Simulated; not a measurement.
# Ti4Hg3: the cost of one run

Method: DFT PBE, scalar-relativistic, plane waves, PAW.

3 further runs of the same task are left out: 3 set aside as unsound or not needed.

### 1 Starting point

The structure is tetragonal, space group P4/mmm (No. 123). Conventional cell: a = 3.014 Å, b = 3.014 Å, c = 27.364 Å, α = 90.00°, β = 90.00°, γ = 90.00°. Ti (site symmetry 4mm) is surrounded by 4 Hg at 2.94 Å and 4 Ti at 3.01 Å. Hg (site symmetry 4mm) is surrounded by 8 Ti at 2.94 to 2.96 Å and 4 Hg at 3.01 Å. Around Ti (site symmetry 4mm) lie 8 Hg at 2.96 Å and 4 Ti at 3.01 Å. Hg (site symmetry 4/mmm) has 8 Ti at 2.96 Å and 4 Hg at 3.01 Å as nearest neighbours.

As a file:

```cif
data_structure
_symmetry_space_group_name_H-M 'P 1'
_symmetry_Int_Tables_number 1
_cell_length_a 3.0140
_cell_length_b 3.0140
_cell_length_c 27.3637
_cell_angle_alpha 90.000
_cell_angle_beta 90.000
_cell_angle_gamma 90.000
_cell_volume 248.58
loop_
_atom_site_label
_atom_site_type_symbol
_atom_site_fract_x
_atom_site_fract_y
_atom_site_fract_z
_atom_site_occupancy
Ti1 Ti 0.50000 0.50000 0.27575 1
Hg1 Hg 0.00000 0.00000 0.34987 1
Ti2 Ti 0.50000 0.50000 0.42504 1
Hg2 Hg 0.00000 0.00000 0.50000 1
Ti3 Ti 0.50000 0.50000 0.57496 1
Hg3 Hg 0.00000 0.00000 0.65013 1
Ti4 Ti 0.50000 0.50000 0.72425 1
```

Miller indices refer to the conventional cell of the relaxed bulk, P4/mmm (No. 123): a = 3.014 Å, b = 3.014 Å, c = 4.121 Å, α = 90.00°, β = 90.00°, γ = 90.00°.

As cut, it was a (001) slab, 12.4 Å thick as cut, with 15 Å of vacuum; its outer planes are Ti (top) and Ti (bottom); it was relaxed in an earlier run.

### 2 Bands of the relaxed slab

A dipole layer in the vacuum cancels the field that periodic copies would set up if the slab's two faces differ.

Contents of input.yaml:

```yaml
crystal:
  lattice:
    - [3.0140456296, 0.0, 0.0]
    - [0.0, 3.0140456296, 0.0]
    - [0.0, 0.0, 27.3636675206]
  atoms:
    - { symbol: Ti, position: [0.5, 0.5, 0.2757512903] }
    - { symbol: Hg, position: [0.0, 0.0, 0.3498675942] }
    - { symbol: Ti, position: [0.5, 0.5, 0.4250366383] }
    - { symbol: Hg, position: [0.0, 0.0, 0.5000000045] }
    - { symbol: Ti, position: [0.5, 0.5, 0.5749633658] }
    - { symbol: Hg, position: [0.0, 0.0, 0.650132402] }
    - { symbol: Ti, position: [0.5, 0.5, 0.724248705] }
basis:
  ecutwfc: 420
kpoints:
  mp_grid: { grid: [11, 11, 1] }
  band_path:
    path: [[0.5, 0, 0], [0, 0, 0], [0.5, 0.5, 0], [0.5, 0, 0]]
    npoints: 12
hamiltonian:
  xc: pbe
scf:
  occupations: { method: gaussian, width: 0.1 }
  n_extra_bands: 20
output:
  forces: true
  eigenvalues: true
  populations: true
  fatbands: true
efield:
  axis: 3
  dipole_correction: true
  ramp_width: 0.04
```

Run with:

```sh
> dft run input.yaml --threads 2 --pin off --max-ram 5632MiB --backend cpu --events-out ev --progress --plain --runs-dir out
```

Q: Estimate wall time and peak memory on 2 threads of Arm Neoverse V2, shared host.

About 56 s, with a peak of 0.84 GiB.
